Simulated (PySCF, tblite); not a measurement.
# C₅H₁₁NO: Lewis adducts

What do calculations give for the Lewis adducts of C₅H₁₁NO (`CC(=O)NC(C)C`)?

Programs: tblite 0.8.0 and PySCF 2.14.0, with routines of our own; each step states its level. All values are computed. Atoms count from 0.

### Step 1. The system as given

18 atoms, charge 0, multiplicity 1; geometry from: start built from the parent or by distance geometry.

### Step 2. Optimising the geometry with GFN2-xTB

What the job is given:

```
{"job": {"kind": "relax", "xc": "GFN2-xTB", "basis": "xTB"}, "charge": 0, "multiplicity": 1}
C      2.867300     0.424100     0.294400
C      1.622300    -0.284600    -0.139200
O      1.754300    -1.413100    -0.683900
N      0.353200     0.306700     0.121300
C     -0.894900    -0.379800    -0.235000
C     -1.786700    -0.644900     0.926200
C     -1.648800     0.453600    -1.283000
H      3.140900     0.246600     1.379400
H      3.739200     0.094200    -0.286400
H      2.785600     1.517700     0.197400
H      0.261700     1.218700     0.612700
H     -0.646400    -1.346000    -0.735300
H     -2.743400    -0.099800     0.753400
H     -1.375400    -0.233300     1.871000
H     -1.929300    -1.712600     1.077000
H     -2.641600     0.722900    -0.816200
H     -1.054900     1.358700    -1.527500
H     -1.820500    -0.216400    -2.156400
```

Command:

```bash
$ OMP_NUM_THREADS=1 python redox_run.py task.json out
```

The driver reads the jobs from task.json and runs them one after another.

The log of the run:

```text
step      E/eV     max force
  0    -633.74300    3.325
  1    -634.02896    3.031
  2    -634.15323    1.017
  3    -634.22788    0.576
  4    -634.27351    0.496
  5    -634.29383    0.430
  6    -634.32488    0.389
  7    -634.33975    0.277
  8    -634.35089    0.256
  9    -634.35945    0.230
 10    -634.36805    0.232
 11    -634.37527    0.206
 12    -634.38144    0.193
 13    -634.38674    0.194
 14    -634.39158    0.183
 15    -634.39566    0.154
 16    -634.39848    0.117
 17    -634.40009    0.096
 18    -634.40100    0.083
 19    -634.40162    0.057
 20    -634.40220    0.057
 21    -634.40286    0.066
 22    -634.40365    0.076
 23    -634.40455    0.088
 24    -634.40546    0.079
 25    -634.40631    0.085
 26    -634.40715    0.090
 27    -634.40804    0.080
 28    -634.40895    0.075
 29    -634.40976    0.061
 30    -634.41040    0.061
 31    -634.41090    0.054
 32    -634.41143    0.053
 33    -634.41209    0.059
 34    -634.41298    0.070
 35    -634.41413    0.081
 36    -634.41566    0.098
 37    -634.41775    0.112
 38    -634.42065    0.137
 39    -634.42448    0.174
 40    -634.42942    0.202
 41    -634.43610    0.230
 42    -634.42993    0.654
 43    -634.44899    0.270
 44    -634.45842    0.222
 45    -634.46939    0.383
 46    -634.47844    0.234
 47    -634.49025    0.256
 48    -634.51085    0.394
 49    -634.52009    0.387
 50    -634.53170    0.311
 51    -634.54096    0.217
 52    -634.55012    0.126
 53    -634.55205    0.158
 54    -634.55447    0.109
 55    -634.55599    0.104
 56    -634.55721    0.059
 57    -634.55788    0.061
 58    -634.55842    0.061
 59    -634.55904    0.064
 60    -634.56000    0.066
 61    -634.56083    0.067
 62    -634.56161    0.070
 63    -634.56244    0.067
 64    -634.56366    0.094
 65    -634.56541    0.101
 66    -634.56774    0.103
 67    -634.57052    0.142
 68    -634.57378    0.177
 69    -634.57719    0.197
 70    -634.57791    0.345
 71    -634.58383    0.218
 72    -634.58741    0.139
 73    -634.59344    0.135
 74    -634.60005    0.444
 75    -634.60684    0.290
 76    -634.61125    0.150
 77    -634.61513    0.288
 78    -634.61808    0.108
 79    -634.62092    0.113
 80    -634.62783    0.117
 81    -634.63039    0.101
 82    -634.63278    0.113
 83    -634.63468    0.141
 84    -634.63691    0.089
 85    -634.63789    0.075
 86    -634.63918    0.088
 87    -634.64003    0.078
 88    -634.64159    0.086
 89    -634.64289    0.086
 90    -634.64414    0.071
 91    -634.64518    0.068
 92    -634.64604    0.076
 93    -634.64687    0.076
 94    -634.64757    0.048
 95    -634.64826    0.057
 96    -634.64878    0.058
 97    -634.64919    0.046
 98    -634.64952    0.045
 99    -634.64982    0.036
100    -634.65002    0.028
101    -634.65013    0.027
102    -634.65021    0.027
103    -634.65032    0.028
104    -634.65046    0.033
105    -634.65060    0.030
106    -634.65070    0.030
107    -634.65077    0.023
108    -634.65082    0.018
109    -634.65086    0.013
110    -634.65088    0.012
111    -634.65089    0.011
112    -634.65091    0.010
113    -634.65093    0.009
```

Along the way: (not every step is listed)

```csv
step,energy from step 0 (eV),largest force (eV/Å)
0,0.0000,3.3247
1,-0.2860,3.0311
2,-0.4102,1.0174
3,-0.4849,0.5758
4,-0.5305,0.4957
5,-0.5508,0.4296
6,-0.5819,0.3885
7,-0.5967,0.2768
8,-0.6079,0.2562
18,-0.6580,0.0834
28,-0.6659,0.0750
38,-0.6776,0.1365
48,-0.7678,0.3944
58,-0.8154,0.0615
68,-0.8308,0.1767
78,-0.8751,0.1078
88,-0.8986,0.0862
98,-0.9065,0.0453
108,-0.9078,0.0181
109,-0.9079,0.0132
110,-0.9079,0.0124
111,-0.9079,0.0110
112,-0.9079,0.0101
113,-0.9079,0.0094
```

Close pairs (by a distance rule), those that changed most:

| bond | before (Å) | after (Å) | change (Å) |
| --- | --- | --- | --- |
| C1–N3 | 1.424 | 1.353 | -0.071 |
| C1–O2 | 1.260 | 1.212 | -0.048 |
| C0–H7 | 1.133 | 1.088 | -0.045 |
| C6–H15 | 1.130 | 1.089 | -0.041 |
| C4–C5 | 1.488 | 1.527 | +0.039 |
| N3–H10 | 1.040 | 1.008 | -0.032 |
| C5–H12 | 1.115 | 1.086 | -0.028 |
| C6–H17 | 1.114 | 1.086 | -0.028 |

The final coordinates are the input of the step that follows.

### Step 3. Infrared spectrum with GFN2-xTB

What the job is given:

```
{"job": {"kind": "ir", "xc": "GFN2-xTB", "basis": "xTB"}, "charge": 0, "multiplicity": 1}
C      2.767133     0.430812     0.351237
C      1.591680    -0.352991    -0.200651
O      1.710142    -1.354127    -0.872589
N      0.391031     0.173180     0.133442
C     -0.875619    -0.379559    -0.304187
C     -1.732153    -0.756706     0.902449
C     -1.597921     0.617510    -1.208709
H      2.735459     0.433772     1.438535
H      3.692040    -0.032617     0.021750
H      2.733399     1.458222    -0.004801
H      0.354715     1.015430     0.685713
H     -0.620874    -1.278667    -0.874373
H     -2.658595    -1.218491     0.572516
H     -1.977144     0.128745     1.486985
H     -1.200992    -1.460094     1.538844
H     -1.838317     1.525703    -0.658434
H     -0.969466     0.878094    -2.056774
H     -2.522035     0.184420    -1.580931
```

The log of the run:

```text
mode    cm-1     km/mol
  1      35.6      5.10
  2      74.0      1.25
  3      95.5      4.93
  4     174.2      6.85
  5     195.4      0.00
  6     234.0      1.21
  7     299.9      0.61
  8     403.3      4.02
  9     422.4      6.34
 10     456.4      2.61
 11     464.0     95.36
 12     585.9      0.31
 13     618.2      9.98
 14     881.3      1.15
 15     929.0      7.74
 16     945.9      2.95
 17     970.5      0.58
 18     982.4     13.47
 19    1001.4     24.91
 20    1030.6     16.51
 21    1139.7     18.97
 22    1156.0      3.80
 23    1181.4     33.07
 24    1220.5     50.89
 25    1291.3     48.28
 26    1301.6      4.56
 27    1370.9     23.17
 28    1399.3      6.43
 29    1411.4     18.91
 30    1429.4    272.11
 31    1461.2      5.09
 32    1473.3      8.96
 33    1488.5      0.97
 34    1490.1      0.77
 35    1497.4      1.81
 36    1501.0      4.80
 37    1754.7    510.79
 38    2956.2      6.19
 39    3019.6      1.07
 40    3025.2     63.46
 41    3026.5     24.12
 42    3028.9     18.32
 43    3043.5     29.91
 44    3045.1     12.31
 45    3049.4     11.47
 46    3053.4     51.27
 47    3069.0      9.02
 48    3454.9      3.52
ZPE 407.562  H(298)-E 434.226  G(298)-E 320.261 kJ/mol  S 382.24 J/(mol K)
```

Which atoms move in the most intense modes:

```
cm⁻¹  km/mol                       atoms
 464    95.4           H10 52 %, N3 29 %
1181    33.1  C4 30 %, H11 18 %, N3 13 %
1220    50.9  H10 42 %, C4 16 %, C1 14 %
1291    48.3  H11 53 %, C1 17 %, C4 14 %
1429   272.1  N3 35 %, H10 23 %, C1 19 %
1755   510.8            C1 65 %, O2 33 %
3025    63.5          H15 53 %, H13 35 %
3053    51.3          H17 56 %, H12 37 %
```

### Step 4. Optimising the geometry at PBE0-D3(BJ)/ma-def2-SVP

Settings changed since step 3:

```diff
@@ -1,2 +1,2 @@
-{"job": {"kind": "ir", "xc": "GFN2-xTB", "basis": "xTB"}, "charge": 0, "multiplicity": 1}
+{"job": {"xc": "PBE0", "basis": "ma-def2-SVP", "d3": "d3bj", "grid": 1, "kind": "geom"}, "charge": 0, "multiplicity": 1}
 C      2.767133     0.430812     0.351237
```

The log of the run:

```text
step   0  E = -326.56164724  max force = 0.010488
step   1  E = -326.56327648  max force = 0.002685
step   2  E = -326.56330654  max force = 0.000301
step   3  E = -326.56331120  max force = 0.000929
step   4  E = -326.56329642  max force = 0.003858
step   5  E = -326.56337394  max force = 0.002741
step   6  E = -326.56362427  max force = 0.001187
step   7  E = -326.56388866  max force = 0.003338
step   8  E = -326.56403501  max force = 0.004858
step   9  E = -326.56415666  max force = 0.003815
step  10  E = -326.56430894  max force = 0.001427
step  11  E = -326.56435629  max force = 0.000379
step  12  E = -326.56436371  max force = 0.000187
optimisation converged
```

Run time: 2.9 min. Hardware: 1 thread of Arm Neoverse V1, shared host; peak memory 0.74 GiB.

Along the way:

```
step  energy from step 0 (eV)  largest force component (eV/Å)
   0                   0.0000                          0.5393
   1                  -0.0443                          0.1381
   2                  -0.0452                          0.0155
   3                  -0.0453                          0.0478
   4                  -0.0449                          0.1984
   5                  -0.0470                          0.1409
   6                  -0.0538                          0.0610
   7                  -0.0610                          0.1716
   8                  -0.0650                          0.2498
   9                  -0.0683                          0.1962
  10                  -0.0724                          0.0734
  11                  -0.0737                          0.0195
  12                  -0.0739                          0.0096
```

Close pairs (by a distance rule), those that changed most:

```csv
bond,before (Å),after (Å),change (Å)
C6–H15,1.089,1.104,+0.015
C5–H12,1.086,1.101,+0.014
C5–H13,1.089,1.102,+0.013
C0–H8,1.086,1.099,+0.013
C6–H17,1.086,1.100,+0.013
C6–H16,1.087,1.100,+0.013
C5–H14,1.087,1.099,+0.012
C0–H7,1.088,1.099,+0.012
```

The end geometry stands in the next job.

```
                         at the end point                value
  point group (found at 0.08 Å tolerance)                   C1
rotational constants (GHz, main isotopes)  4.745, 1.568, 1.393
                        dipole moment (D)                 3.78
```

### Step 5. Single point (C5H11NO): wB97X-D3(BJ)/ma-def2-SVP

Geometry: PBE0-D3(BJ)/ma-def2-SVP.

What the job is given:

```
{"job": {"kind": "sp", "xc": "wB97X", "basis": "ma-def2-SVP", "d3": "d3bj", "grid": 2}, "charge": 0, "multiplicity": 1}
C      2.552213     0.590707     1.048958
C      1.524055    -0.265775     0.347341
O      1.731199    -1.441376     0.099382
N      0.364482     0.358043     0.008423
C     -0.742349    -0.339208    -0.622285
C     -1.623180    -1.035683     0.409805
C     -1.523519     0.626093    -1.499560
H      2.758921     0.152087     2.035701
H      3.488174     0.556325     0.473967
H      2.247606     1.638730     1.178315
H      0.226307     1.317649     0.297446
H     -0.280037    -1.114322    -1.254293
H     -2.423080    -1.609637    -0.082727
H     -2.094770    -0.302676     1.084610
H     -1.024867    -1.733044     1.013304
H     -1.976788     1.433173    -0.898728
H     -0.877143     1.084823    -2.262654
H     -2.342623     0.103076    -2.013973
```

The log of the run:

```text
coarse grid: 14400 points
cycle   1  E = -326.8816591682  dE =  1.065e+00  |g| = 8.326e-01  |ddm| = 4.796e+00
cycle   2  E = -326.7651524255  dE =  1.165e-01  |g| = 1.208e+00  |ddm| = 3.797e+00
cycle   3  E = -327.0344559692  dE = -2.693e-01  |g| = 7.002e-02  |ddm| = 2.507e+00
cycle   4  E = -327.0354317251  dE = -9.758e-04  |g| = 4.162e-02  |ddm| = 1.383e-01
cycle   5  E = -327.0358068923  dE = -3.752e-04  |g| = 7.886e-03  |ddm| = 7.243e-02
cycle   6  E = -327.0358286362  dE = -2.174e-05  |g| = 3.403e-03  |ddm| = 2.545e-02
cycle   7  E = -327.0358330197  dE = -4.383e-06  |g| = 1.024e-03  |ddm| = 1.382e-02
final grid: 137336 points
cycle   8  E = -327.0789777422  dE = -2.370e-05  |g| = 5.649e-03  |ddm| = 4.224e-02
cycle   9  E = -327.0789744659  dE =  3.276e-06  |g| = 7.400e-03  |ddm| = 1.582e-02
cycle  10  E = -327.0789843556  dE = -9.890e-06  |g| = 4.367e-04  |ddm| = 9.950e-03
cycle  11  E = -327.0789844098  dE = -5.421e-08  |g| = 2.245e-04  |ddm| = 9.544e-04
cycle  12  E = -327.0789844256  dE = -1.580e-08  |g| = 4.402e-05  |ddm| = 7.503e-04
cycle  13  E = -327.0789844266  dE = -1.027e-09  |g| = 2.663e-05  |ddm| = 2.066e-04
converged SCF energy = -327.0789844266
```

Run time: 11 s. Hardware: 1 thread of Arm Neoverse V1, shared host; peak memory 0.92 GiB.

### Step 6. Optimising the geometry with GFN2-xTB

This step treats C₅H₁₂NO−, `CC(C)N[C@H](C)[O-]`.

What the job is given:

```
{"job": {"kind": "relax", "xc": "GFN2-xTB", "basis": "xTB"}, "charge": -1, "multiplicity": 1}
C      2.568500     0.584600     1.043700
C      1.513300    -0.257100     0.324300
O      1.748600    -1.449000     0.102600
N      0.362000     0.372700    -0.012200
C     -0.745600    -0.343000    -0.610900
C     -1.634200    -1.037400     0.401000
C     -1.523100     0.631900    -1.510600
H      2.770400     0.161100     2.040700
H      3.497200     0.549500     0.472700
H      2.238200     1.636100     1.183600
H      0.219400     1.313700     0.290600
H     -0.288500    -1.121000    -1.254400
H     -2.434300    -1.607300    -0.066100
H     -2.087300    -0.304600     1.075700
H     -1.032300    -1.716100     1.013800
H     -1.983200     1.435100    -0.877700
H     -0.875900     1.091000    -2.259700
H     -2.346100     0.091700    -2.017500
H      1.077300    -0.615700     1.299700
```

The log of the run:

```text
step      E/eV     max force
  0    -648.66014   10.842
  1    -650.82602    4.827
  2    -651.54632    2.641
  3    -651.99463    1.038
  4    -652.07435    0.943
  5    -652.19062    0.461
  6    -652.20911    0.376
  7    -652.24270    0.376
  8    -652.26087    0.369
  9    -652.28200    0.307
 10    -652.29592    0.268
 11    -652.30762    0.290
 12    -652.31622    0.237
 13    -652.32351    0.199
 14    -652.32944    0.173
 15    -652.33518    0.187
 16    -652.34073    0.183
 17    -652.34611    0.167
 18    -652.35087    0.173
 19    -652.35443    0.119
 20    -652.35681    0.115
 21    -652.35875    0.104
 22    -652.36075    0.139
 23    -652.36291    0.128
 24    -652.36536    0.160
 25    -652.36822    0.145
 26    -652.37141    0.143
 27    -652.37458    0.133
 28    -652.37729    0.144
 29    -652.37967    0.171
 30    -652.38255    0.168
 31    -652.38693    0.167
 32    -652.39342    0.209
 33    -652.40192    0.198
 34    -652.41018    0.225
 35    -652.41614    0.156
 36    -652.41965    0.208
 37    -652.42051    0.292
 38    -652.42395    0.109
 39    -652.42514    0.071
 40    -652.42686    0.064
 41    -652.42830    0.068
 42    -652.42968    0.069
 43    -652.43071    0.074
 44    -652.43184    0.078
 45    -652.43327    0.091
 46    -652.43522    0.112
 47    -652.43734    0.130
 48    -652.43940    0.113
 49    -652.44134    0.100
 50    -652.44228    0.150
 51    -652.44402    0.105
 52    -652.44491    0.068
 53    -652.44603    0.044
 54    -652.44645    0.043
 55    -652.44721    0.044
 56    -652.44766    0.042
 57    -652.44816    0.040
 58    -652.44859    0.047
 59    -652.44896    0.039
 60    -652.44924    0.037
 61    -652.44944    0.029
 62    -652.44962    0.028
 63    -652.44981    0.038
 64    -652.45001    0.027
 65    -652.45020    0.027
 66    -652.45036    0.023
 67    -652.45050    0.030
 68    -652.45062    0.030
 69    -652.45074    0.023
 70    -652.45088    0.026
 71    -652.45105    0.029
 72    -652.45125    0.031
 73    -652.45150    0.038
 74    -652.45172    0.042
 75    -652.45188    0.031
 76    -652.45198    0.031
 77    -652.45208    0.022
 78    -652.45220    0.019
 79    -652.45236    0.020
 80    -652.45246    0.023
 81    -652.45257    0.027
 82    -652.45270    0.033
 83    -652.45290    0.035
 84    -652.45318    0.035
 85    -652.45352    0.037
 86    -652.45380    0.029
 87    -652.45402    0.033
 88    -652.45415    0.025
 89    -652.45423    0.019
 90    -652.45428    0.016
 91    -652.45433    0.016
 92    -652.45439    0.018
 93    -652.45445    0.020
 94    -652.45453    0.022
 95    -652.45462    0.023
 96    -652.45473    0.028
 97    -652.45483    0.024
 98    -652.45492    0.015
 99    -652.45497    0.014
100    -652.45501    0.014
101    -652.45505    0.015
102    -652.45509    0.014
103    -652.45513    0.015
104    -652.45517    0.016
105    -652.45521    0.016
106    -652.45527    0.017
107    -652.45535    0.020
108    -652.45545    0.020
109    -652.45556    0.025
110    -652.45566    0.022
111    -652.45574    0.019
112    -652.45580    0.017
113    -652.45586    0.018
114    -652.45592    0.021
115    -652.45600    0.024
116    -652.45608    0.021
117    -652.45612    0.015
118    -652.45615    0.013
119    -652.45617    0.011
120    -652.45619    0.012
121    -652.45622    0.010
122    -652.45624    0.008
```

Along the way: (not every step is listed)

| step | energy from step 0 (eV) | largest force (eV/Å) |
| --- | --- | --- |
| 0 | 0.0000 | 10.8420 |
| 1 | -2.1659 | 4.8270 |
| 2 | -2.8862 | 2.6406 |
| 3 | -3.3345 | 1.0377 |
| 4 | -3.4142 | 0.9428 |
| 5 | -3.5305 | 0.4611 |
| 6 | -3.5490 | 0.3761 |
| 7 | -3.5826 | 0.3761 |
| 8 | -3.6007 | 0.3686 |
| 18 | -3.6907 | 0.1727 |
| 28 | -3.7172 | 0.1440 |
| 38 | -3.7638 | 0.1094 |
| 48 | -3.7793 | 0.1130 |
| 58 | -3.7885 | 0.0471 |
| 68 | -3.7905 | 0.0301 |
| 78 | -3.7921 | 0.0188 |
| 88 | -3.7940 | 0.0250 |
| 98 | -3.7948 | 0.0151 |
| 108 | -3.7953 | 0.0200 |
| 117 | -3.7960 | 0.0147 |
| 118 | -3.7960 | 0.0132 |
| 119 | -3.7960 | 0.0110 |
| 120 | -3.7961 | 0.0116 |
| 121 | -3.7961 | 0.0100 |
| 122 | -3.7961 | 0.0084 |

Distances of close pairs at the start and the end, largest changes first:

```
  bond  before (Å)  after (Å)  change (Å)
 C1–N3       1.355      1.541      +0.186
C1–H18       1.127      1.174      +0.047
 C1–O2       1.235      1.280      +0.045
 C0–C1       1.530      1.568      +0.038
C6–H15       1.121      1.091      -0.030
 C4–C5       1.515      1.538      +0.023
 C0–H9       1.111      1.091      -0.020
N3–H10       0.999      1.018      +0.019
```

The next job starts from the end point, and lists it.

(Part 1 of 3 ends here.)
